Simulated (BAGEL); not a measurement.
# One shape, several levels: singlet CH3F2OSi+

Aim: a comparison of 6 runs (HF/3-21G, HF/6-31G*, HF/def2-SVP, B3LYP/6-31G*, B3LYP/def2-SVP, RI-MP2/def2-SVP) of singlet CH3F2OSi+. 

The results are computed with BAGEL 1.2.2.

2 further runs of the same task are left out: 2 set aside as unsound or not needed.

### Step 1. The structure to begin with

The species is CH3F2OSi+ (8 atoms), meant as a singlet with charge +1. SMILES of the parent species: `FC(F)O[SiH2]`. Geometry: relaxed at GFN2-xTB. This is one conformer, not always the lowest. That shape belongs to the parent species and isn't relaxed for this state.

Bond lengths: F1–C2 1.360 Å, C2–F3 1.359 Å, C2–O4 1.318 Å, O4–Si5 1.671 Å, C2–H6 1.102 Å, Si5–H7 1.453 Å, Si5–H8 1.452 Å. Angles: F1–C2–F3 104.3°, F1–C2–O4 112.2°, F3–C2–O4 112.2°, C2–O4–Si5 124.6°, F1–C2–H6 107.9°, F3–C2–H6 107.8°, O4–C2–H6 112.0°, O4–Si5–H7 109.3°, O4–Si5–H8 109.3°, H7–Si5–H8 117.0°.

### Step 2. The energy at HF/3-21G (density fitting with qzvpp-jkfit) (run 1)

Input file hf.json:

```json
{ "bagel": [

{
  "title": "molecule",
  "basis": "3-21g",
  "df_basis": "qzvpp-jkfit",
  "angstrom": true,
  "geometry": [
    { "atom": "F", "xyz": [      -0.742380,      -0.027610,       1.508330 ] },
    { "atom": "C", "xyz": [       0.495760,      -0.074510,       0.948240 ] },
    { "atom": "F", "xyz": [       0.843410,       1.230120,       0.789810 ] },
    { "atom": "O", "xyz": [       0.501220,      -0.733530,      -0.192590 ] },
    { "atom": "Si", "xyz": [      -0.428250,      -0.335170,      -1.522540 ] },
    { "atom": "H", "xyz": [       1.184090,      -0.518660,       1.685840 ] },
    { "atom": "H", "xyz": [      -1.833240,      -0.506560,      -1.195530 ] },
    { "atom": "H", "xyz": [      -0.020600,       0.965910,      -2.021550 ] }
  ]
},

{ "title": "hf", "charge": 1 },

{ "title": "print", "file": "orbitals.molden", "orbitals": true }

]}
```

On the command line:

```bash
$ BAGEL_NUM_THREADS=1 BAGEL hf.json > hf.out
```

Standard output:

```text
* using 1 threads per process

  ===============================================================
  ===============================================================

  *** Geometry ***

  { "atom" : "F", "xyz" : [     -1.402895,     -0.052175,      2.850331 ] },
  { "atom" : "C", "xyz" : [      0.936851,     -0.140803,      1.791914 ] },
  { "atom" : "F", "xyz" : [      1.593814,      2.324590,      1.492525 ] },
  { "atom" : "O", "xyz" : [      0.947169,     -1.386171,     -0.363942 ] },
  { "atom" : "Si", "xyz" : [     -0.809275,     -0.633380,     -2.877184 ] },
  { "atom" : "H", "xyz" : [      2.237606,     -0.980125,      3.185776 ] },
  { "atom" : "H", "xyz" : [     -3.464322,     -0.957260,     -2.259224 ] },
  { "atom" : "H", "xyz" : [     -0.038928,      1.825305,     -3.820176 ] },

  Number of auxiliary basis functions:      488

  Since a DF basis is specified, we compute 2- and 3-index integrals:
    o Being stored without compression. Storage requirement is 0.012 GB

  Number of basis functions:       55
  Number of electrons      :       49

    * METHOD: MOLECULE                             0.15

  *** RHF ***

  === Nuclear Repulsion ===
   244.8751470763

      * DIIS with orbital gradients will be used.

  === RHF iteration (3-21g) ===
      0       -598.51102668          0.02852620           0.03
      1       -598.68225437          0.01595216           0.03
      2       -598.72842029          0.00151566           0.03
      3       -598.72958517          0.00027967           0.03
      4       -598.72963794          0.00007243           0.03
      5       -598.72964144          0.00002458           0.03
      6       -598.72964163          0.00000772           0.03
      7       -598.72964166          0.00000179           0.03
      8       -598.72964166          0.00000057           0.03
      9       -598.72964166          0.00000023           0.03
     10       -598.72964166          0.00000008           0.03
     11       -598.72964166          0.00000003           0.03
     12       -598.72964166          0.00000001           0.03
    * SCF iteration converged.

    * Permanent dipole moment:
           (    0.664285,     1.118889,     3.396064) a.u.

    * METHOD: HF                                   0.51

    * METHOD: PRINT                                0.01

  ===============================================================
```

It took 0.82 s on 1 thread of Arm Neoverse V2, shared host; peak memory 0.087 GiB.

### Step 3. A single-point energy at HF/6-31G(d) (density fitting with qzvpp-jkfit, spherical functions) (run 2)

Input file input.json:

```json
{ "bagel" : [

{
  "title" : "molecule",
  "basis" : "6-31gs.json",
  "df_basis" : "qzvpp-jkfit",
  "angstrom" : "true",
  "geometry" : [
    { "atom" : "F", "xyz" : [      -0.742380,      -0.027610,       1.508330 ] },
    { "atom" : "C", "xyz" : [       0.495760,      -0.074510,       0.948240 ] },
    { "atom" : "F", "xyz" : [       0.843410,       1.230120,       0.789810 ] },
    { "atom" : "O", "xyz" : [       0.501220,      -0.733530,      -0.192590 ] },
    { "atom" : "Si", "xyz" : [      -0.428250,      -0.335170,      -1.522540 ] },
    { "atom" : "H", "xyz" : [       1.184090,      -0.518660,       1.685840 ] },
    { "atom" : "H", "xyz" : [      -1.833240,      -0.506560,      -1.195530 ] },
    { "atom" : "H", "xyz" : [      -0.020600,       0.965910,      -2.021550 ] }
  ]
},

{
  "title" : "hf",
  "charge" : 1
},

{
  "title" : "print",
  "file" : "orbitals.molden",
  "orbitals" : "true"
}

]}
```

The basis set 6-31G* is read from a file made from the Basis Set Exchange's data (not shown).

On the command line:

```bash
$ BAGEL_NUM_THREADS=1 BAGEL input.json > input.out
```

Standard output:

```text
* using 1 threads per process

  ===============================================================
  ===============================================================

  *** Geometry ***

  { "atom" : "F", "xyz" : [     -1.402895,     -0.052175,      2.850331 ] },
  { "atom" : "C", "xyz" : [      0.936851,     -0.140803,      1.791914 ] },
  { "atom" : "F", "xyz" : [      1.593814,      2.324590,      1.492525 ] },
  { "atom" : "O", "xyz" : [      0.947169,     -1.386171,     -0.363942 ] },
  { "atom" : "Si", "xyz" : [     -0.809275,     -0.633380,     -2.877184 ] },
  { "atom" : "H", "xyz" : [      2.237606,     -0.980125,      3.185776 ] },
  { "atom" : "H", "xyz" : [     -3.464322,     -0.957260,     -2.259224 ] },
  { "atom" : "H", "xyz" : [     -0.038928,      1.825305,     -3.820176 ] },

  Number of auxiliary basis functions:      488

  Since a DF basis is specified, we compute 2- and 3-index integrals:
    o Being stored without compression. Storage requirement is 0.025 GB

  Number of basis functions:       80
  Number of electrons      :       49

    * METHOD: MOLECULE                             0.20

  *** RHF ***

  === Nuclear Repulsion ===
   244.8751470763

      * DIIS with orbital gradients will be used.

  === RHF iteration (6-31gs.json) ===
      0       -601.65403012          0.02380264           0.05
      1       -601.86511826          0.01424963           0.05
      2       -601.94227522          0.00140214           0.05
      3       -601.94390304          0.00030627           0.05
      4       -601.94397806          0.00008530           0.05
      5       -601.94398603          0.00002749           0.05
      6       -601.94398664          0.00001049           0.05
      7       -601.94398671          0.00000380           0.05
      8       -601.94398672          0.00000126           0.05
      9       -601.94398672          0.00000044           0.05
     10       -601.94398672          0.00000014           0.05
     11       -601.94398672          0.00000005           0.05
     12       -601.94398672          0.00000002           0.05
     13       -601.94398672          0.00000001           0.05
     14       -601.94398672          0.00000000           0.05
    * SCF iteration converged.

    * Permanent dipole moment:
           (    0.606383,     1.131987,     3.293817) a.u.

    * METHOD: HF                                   0.88

    * METHOD: PRINT                                0.01

  ===============================================================
```

It took 1.3 s on 1 thread of Arm Neoverse V2, shared host; peak memory 0.11 GiB.

Runs 3 to 4 aren't shown in full; the table further down has their settings and results.

### Step 4. The energy at B3LYP/def2-SVP (density fitting with qzvpp-jkfit) (run 5)

Input file input.json:

```json
{ "bagel": [

{
  "title": "molecule",
  "basis": "svp",
  "df_basis": "qzvpp-jkfit",
  "angstrom": "true",
  "geometry": [
    { "atom": "F", "xyz": [      -0.742380,      -0.027610,       1.508330 ] },
    { "atom": "C", "xyz": [       0.495760,      -0.074510,       0.948240 ] },
    { "atom": "F", "xyz": [       0.843410,       1.230120,       0.789810 ] },
    { "atom": "O", "xyz": [       0.501220,      -0.733530,      -0.192590 ] },
    { "atom": "Si", "xyz": [      -0.428250,      -0.335170,      -1.522540 ] },
    { "atom": "H", "xyz": [       1.184090,      -0.518660,       1.685840 ] },
    { "atom": "H", "xyz": [      -1.833240,      -0.506560,      -1.195530 ] },
    { "atom": "H", "xyz": [      -0.020600,       0.965910,      -2.021550 ] }
  ]
},

{
  "title": "ks",
  "xc_func": "b3lyp",
  "charge": 1
},

{
  "title": "print",
  "file": "orbitals.molden",
  "orbitals": "true"
}

]}
```

On the command line:

```bash
$ BAGEL_NUM_THREADS=1 BAGEL input.json > input.out
```

Standard output:

```text
* using 1 threads per process

  ===============================================================
  ===============================================================

  *** Geometry ***

  { "atom" : "F", "xyz" : [     -1.402895,     -0.052175,      2.850331 ] },
  { "atom" : "C", "xyz" : [      0.936851,     -0.140803,      1.791914 ] },
  { "atom" : "F", "xyz" : [      1.593814,      2.324590,      1.492525 ] },
  { "atom" : "O", "xyz" : [      0.947169,     -1.386171,     -0.363942 ] },
  { "atom" : "Si", "xyz" : [     -0.809275,     -0.633380,     -2.877184 ] },
  { "atom" : "H", "xyz" : [      2.237606,     -0.980125,      3.185776 ] },
  { "atom" : "H", "xyz" : [     -3.464322,     -0.957260,     -2.259224 ] },
  { "atom" : "H", "xyz" : [     -0.038928,      1.825305,     -3.820176 ] },

  Number of auxiliary basis functions:      488

  Since a DF basis is specified, we compute 2- and 3-index integrals:
    o Being stored without compression. Storage requirement is 0.031 GB

  Number of basis functions:       89
  Number of electrons      :       49

    * METHOD: MOLECULE                             0.20

  *** Kohn-Sham DFT ***

    * Removing 15006 points whose weight is below 1.00e-10
    * Grid points: 104242

  === Nuclear Repulsion ===
   244.8751470763

       - DIIS with orbital gradients will be used.

  === KS iteration (b3lyp / svp) ===
      0       -569.42646379          0.13229688           0.32
      1       -469.25990010          0.12527916           0.31
      2       -437.48568351          0.21410298           0.31
      3       -583.03767593          0.11566658           0.31
      4       -588.72074652          0.10883501           0.31
      5       -589.08616235          0.10377572           0.31
      6       -589.29628561          0.10321586           0.31
      7       -487.83628368          0.19058234           0.31
      8       -603.07183393          0.03084717           0.31
      9       -603.31001567          0.02672887           0.33
     10       -603.61170647          0.00786047           0.33
     11       -603.63952293          0.00314412           0.32
     12       -603.64434629          0.00076259           0.31
     13       -603.64466287          0.00006209           0.32
     14       -603.64466609          0.00001370           0.32
     15       -603.64466622          0.00000276           0.31
     16       -603.64466622          0.00000226           0.31
     17       -603.64466622          0.00000044           0.31
     18       -603.64466622          0.00000020           0.31
     19       -603.64466622          0.00000006           0.31
     20       -603.64466622          0.00000002           0.32
     21       -603.64466622          0.00000001           0.31
    * SCF iteration converged.

    * Permanent dipole moment:
           (    0.596292,     0.993166,     3.026730) a.u.

    * METHOD: KS                                   7.37

    * METHOD: PRINT                                0.01

  ===============================================================
```

Run time: 7.8 s. Hardware: 1 thread of Arm Neoverse V2, shared host; peak memory 0.45 GiB.

### Step 5. The energy at RI-MP2/def2-SVP (density fitting with qzvpp-jkfit) (run 6)

Input file calc.json:

```json
{ "bagel" : [

{
  "title" : "molecule",
  "basis" : "svp",
  "df_basis" : "qzvpp-jkfit",
  "angstrom" : "true",
  "geometry" : [
    { "atom" : "F", "xyz" : [   -0.742380,   -0.027610,    1.508330 ] },
    { "atom" : "C", "xyz" : [    0.495760,   -0.074510,    0.948240 ] },
    { "atom" : "F", "xyz" : [    0.843410,    1.230120,    0.789810 ] },
    { "atom" : "O", "xyz" : [    0.501220,   -0.733530,   -0.192590 ] },
    { "atom" : "Si", "xyz" : [   -0.428250,   -0.335170,   -1.522540 ] },
    { "atom" : "H", "xyz" : [    1.184090,   -0.518660,    1.685840 ] },
    { "atom" : "H", "xyz" : [   -1.833240,   -0.506560,   -1.195530 ] },
    { "atom" : "H", "xyz" : [   -0.020600,    0.965910,   -2.021550 ] }
  ]
},
{ "title" : "hf", "charge" : 1 },
{ "title" : "mp2", "charge" : 1, "ncore" : 9 }

]}
```

On the command line:

```bash
$ BAGEL_NUM_THREADS=1 BAGEL calc.json > calc.out
```

Standard output:

```text
* using 1 threads per process

  ===============================================================
  ===============================================================

  *** Geometry ***

  { "atom" : "F", "xyz" : [     -1.402895,     -0.052175,      2.850331 ] },
  { "atom" : "C", "xyz" : [      0.936851,     -0.140803,      1.791914 ] },
  { "atom" : "F", "xyz" : [      1.593814,      2.324590,      1.492525 ] },
  { "atom" : "O", "xyz" : [      0.947169,     -1.386171,     -0.363942 ] },
  { "atom" : "Si", "xyz" : [     -0.809275,     -0.633380,     -2.877184 ] },
  { "atom" : "H", "xyz" : [      2.237606,     -0.980125,      3.185776 ] },
  { "atom" : "H", "xyz" : [     -3.464322,     -0.957260,     -2.259224 ] },
  { "atom" : "H", "xyz" : [     -0.038928,      1.825305,     -3.820176 ] },

  Number of auxiliary basis functions:      488

  Since a DF basis is specified, we compute 2- and 3-index integrals:
    o Being stored without compression. Storage requirement is 0.031 GB

  Number of basis functions:       89
  Number of electrons      :       49

    * METHOD: MOLECULE                             0.20

  *** RHF ***

  === Nuclear Repulsion ===
   244.8751470763

      * DIIS with orbital gradients will be used.

  === RHF iteration (svp) ===
      0       -601.35138716          0.02020678           0.06
      1       -601.55320888          0.01167725           0.06
      2       -601.62214975          0.00125057           0.06
      3       -601.62381981          0.00027948           0.06
      4       -601.62390089          0.00007148           0.06
      5       -601.62390838          0.00002198           0.06
      6       -601.62390890          0.00000761           0.06
      7       -601.62390895          0.00000302           0.06
      8       -601.62390896          0.00000100           0.06
      9       -601.62390896          0.00000031           0.06
     10       -601.62390896          0.00000011           0.06
     11       -601.62390896          0.00000003           0.06
     12       -601.62390896          0.00000001           0.06
     13       -601.62390896          0.00000001           0.06
    * SCF iteration converged.

    * Permanent dipole moment:
           (    0.600720,     1.162302,     3.333645) a.u.

    * METHOD: HF                                   0.94

  *** RHF ***

  === Nuclear Repulsion ===
   244.8751470763

      * DIIS with orbital gradients will be used.

  === RHF iteration (svp) ===
      0       -601.62390896          0.00000000           0.06
    * SCF iteration converged.

    * Permanent dipole moment:
           (    0.600720,     1.162302,     3.333645) a.u.

  === DF-MP2 calculation ===

    * freezing 9 orbitals
    * 3-index integral transformation done
    * assembly done

      MP2 correlation energy:   -0.7556914591      0.04

      MP2 total energy:       -602.3796004173

    * METHOD: MP2                                  0.17

  ===============================================================
```

It took 1.5 s on 1 thread of Arm Neoverse V2, shared host; peak memory 0.12 GiB.

### Step 6. The series

```csv
run,level,frozen core orbitals,energy (Eh),HOMO energy (eV),LUMO energy (eV),HOMO–LUMO gap (eV),wall time
1,HF/3-21G (density fitting with qzvpp-jkfit),–,-598.729642,-19.42,-8.02,11.40,0.82 s
2,"HF/6-31G* (density fitting with qzvpp-jkfit, spherical functions)",–,-601.943987,-19.69,-7.80,11.88,1.3 s
3,HF/def2-SVP (density fitting with qzvpp-jkfit),–,-601.623909,-19.87,-7.87,12.00,1.3 s
4,"B3LYP/6-31G* (density fitting with qzvpp-jkfit, spherical functions)",–,-603.948205,-14.88,-11.46,3.42,6.6 s
5,B3LYP/def2-SVP (density fitting with qzvpp-jkfit),–,-603.644666,-15.04,-11.53,3.51,7.8 s
6,RI-MP2/def2-SVP (density fitting with qzvpp-jkfit),9,-602.379600,–,–,–,1.5 s
```

### Step 7. Results

| quantity | value |
| --- | --- |
| run 6: total energy | -602.37960 Eh |
| run 6: correlation energy (9 core orbitals frozen) | -755.7 mEh |

**Reading.** Over runs 1, 2, 3, 4, 5 the HOMO–LUMO gap runs from 3.42 eV (B3LYP/6-31G*) to 12.00 eV (HF/def2-SVP). The two ends differ in method and basis. All runs together took 19 s, the longest 7.8 s.
